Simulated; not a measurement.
**LaP: how the settings move a single-point run**

Question: which choices in the input matter for LaP? The cell is built on a prototype (CsCl type) and needn't be the phase found in nature.

Method: reference: DFT, HSE06, plane waves, PAW.

2 further runs of the same task are left out: 1 for a known fault of the program, 1 that didn't finish.

### 1 The structure to begin with

The structure is cubic, space group Pm-3m (No. 221). The conventional cell has a = 3.650 Å, b = 3.650 Å, c = 3.650 Å, α = 90.00°, β = 90.00°, γ = 90.00°. Around La (site symmetry m-3m) lie 8 P at 3.16 Å. P (site symmetry m-3m) has 8 La at 3.16 Å as nearest neighbours.

Coordinates:

```
CELL_PARAMETERS angstrom
3.64966 0.00000 0.00000
0.00000 3.64966 0.00000
0.00000 0.00000 3.64966
ATOMIC_POSITIONS crystal
La 0.00000 0.00000 0.00000
P 0.50000 0.50000 0.50000
```

### 2 Baseline

The input, input.yaml:

```yaml
crystal:
  lattice:
    - [3.6496601424, 0.0, 0.0]
    - [0.0, 3.6496601424, 0.0]
    - [0.0, 0.0, 3.6496601424]
  atoms:
    - { symbol: La, position: [0.0, 0.0, 0.0] }
    - { symbol: P, position: [0.5, 0.5, 0.5] }
kpoints:
  mp_grid: { grid: [4, 4, 4] }
hamiltonian:
  xc: hse06
scf:
  occupations: { method: fermi_dirac, width: 0.02 }
  n_extra_bands: 4
output:
  forces: true
  stress: true
  eigenvalues: true
```

Command:

```sh
dft run input.yaml --threads 4 --pin off --max-ram 3686MiB --backend cpu --events-out ev --progress --plain --runs-dir out
```

### 3 Variant: mp_grid.grid [6, 6, 6], xc pbesol

input.yaml, as its differences from that of step 2:

```diff
@@ -9,5 +9,5 @@
 kpoints:
-  mp_grid: { grid: [4, 4, 4] }
+  mp_grid: { grid: [6, 6, 6] }
 hamiltonian:
-  xc: hse06
+  xc: pbesol
 scf:
```

### 4 Changing settings: exchange pbe, correlation pbe, coeff 0.05

input.yaml, as its differences from that of step 2:

```diff
@@ -11,3 +11,3 @@
 hamiltonian:
-  xc: hse06
+  xc: { exchange: pbe, correlation: pbe, exx: { coeff: 0.05 } }
 scf:
```

### 5 Changed: exchange pbe, correlation pbe, coeff 0.4

input.yaml, as its differences from that of step 2:

```diff
@@ -11,3 +11,3 @@
 hamiltonian:
-  xc: hse06
+  xc: { exchange: pbe, correlation: pbe, exx: { coeff: 0.4 } }
 scf:
```

### 6 Changing settings: exchange pbe, correlation pbe, coeff 0.1, omega 0.2078

input.yaml, as its differences from that of step 2:

```diff
@@ -11,3 +11,6 @@
 hamiltonian:
-  xc: hse06
+  xc:
+    exchange: pbe
+    correlation: pbe
+    exx: { coeff: 0.1, omega: 0.2078 }
 scf:
```

### 7 Changed: exchange pbe, correlation pbe, coeff 0.05, omega 0.3

input.yaml, as its differences from that of step 2:

```diff
@@ -11,3 +11,3 @@
 hamiltonian:
-  xc: hse06
+  xc: { exchange: pbe, correlation: pbe, exx: { coeff: 0.05, omega: 0.3 } }
 scf:
```

### 8 Changed: mixing.ndim 30

input.yaml, as its differences from that of step 2:

```diff
@@ -15,2 +15,4 @@
   n_extra_bands: 4
+  mixing: { ndim: 30 }
+  max_iter: 67
 output:
```

Q: Predict the outcome of this session. Wanted: for each run, ending; energy change; pressure; gap; force.

The runs gave:

```csv
run,ending,energy change,pressure (GPa),gap (eV),force (eV/Å),cycles,time
reference,converged,0,-1.5,0.00,0.00,23,21 s
"1: mp_grid.grid [6, 6, 6], xc pbesol",converged,not comparable,-3.8,0.00,0.00,6,1.3 s
"2: exchange pbe, correlation pbe, coeff 0.05",converged,not comparable,-1.0,0.00,0.00,19,18 s
"3: exchange pbe, correlation pbe, coeff 0.4",converged,not comparable,-0.8,0.00,0.00,59,46 s
"4: exchange pbe, correlation pbe, coeff 0.1, omega 0.2078",converged,not comparable,-1.1,0.00,0.00,20,20 s
"5: exchange pbe, correlation pbe, coeff 0.05, omega 0.3",converged,not comparable,-1.0,0.00,0.00,20,19 s
6: mixing.ndim 30,converged,0.0 meV/atom,-1.5,0.00,0.00,23,23 s
```

Residual by cycle in the longest SCF loop of each run; runs are numbered as in the table. The quantity is the density residual dr2, in eV.

```csv
cycle,reference,run 1,run 2,run 3,run 4,run 5,run 6
1,0.0139,0.00609,0.015,0.0382,0.0146,0.0149,0.0139
2,0.0105,0.00132,0.0109,0.00193,0.0108,0.0108,0.0105
3,7.4e-4,0.00188,7.9e-4,6.4e-4,7.7e-4,7.8e-4,7.4e-4
4,4.8e-5,6.0e-6,3.5e-5,3.5e-4,3.5e-5,3.6e-5,4.8e-5
5,7.9e-6,2.7e-7,7.3e-6,3.5e-4,6.4e-6,7.3e-6,7.9e-6
6,1.0e-5,2.6e-8,1.5e-5,3.6e-4,9.8e-6,1.4e-5,1.0e-5
8,4.1e-7,-,1.8e-7,8.4e-4,2.1e-7,1.3e-7,4.1e-7
9,8.6e-8,-,2.7e-8,4.7e-4,4.5e-8,2.2e-8,8.6e-8
10,3.9e-9,-,4.0e-8,1.8e-5,2.1e-8,4.0e-8,3.5e-9
11,1.4e-9,-,1.5e-8,1.5e-5,9.0e-9,1.0e-8,1.9e-9
12,1.0e-10,-,1.6e-10,3.4e-5,3.2e-11,1.5e-10,2.9e-10
13,-,-,-,1.3e-6,-,-,-
```

«mixing.ndim 30» leaves the energy as it was. Of the variants the dearest is «exchange pbe, correlation pbe, coeff 0.4» (46 s), the cheapest «mp_grid.grid [6, 6, 6], xc pbesol» (1.3 s), on a shared host.

Time and hardware: 7 timed runs behind this (inputs of 2 atoms) took 1.3 to 46 s of wall time each (median 20 s), on 4 threads (processor not recorded). Among them: HSE06 single point, 21 s. The program was a development build.
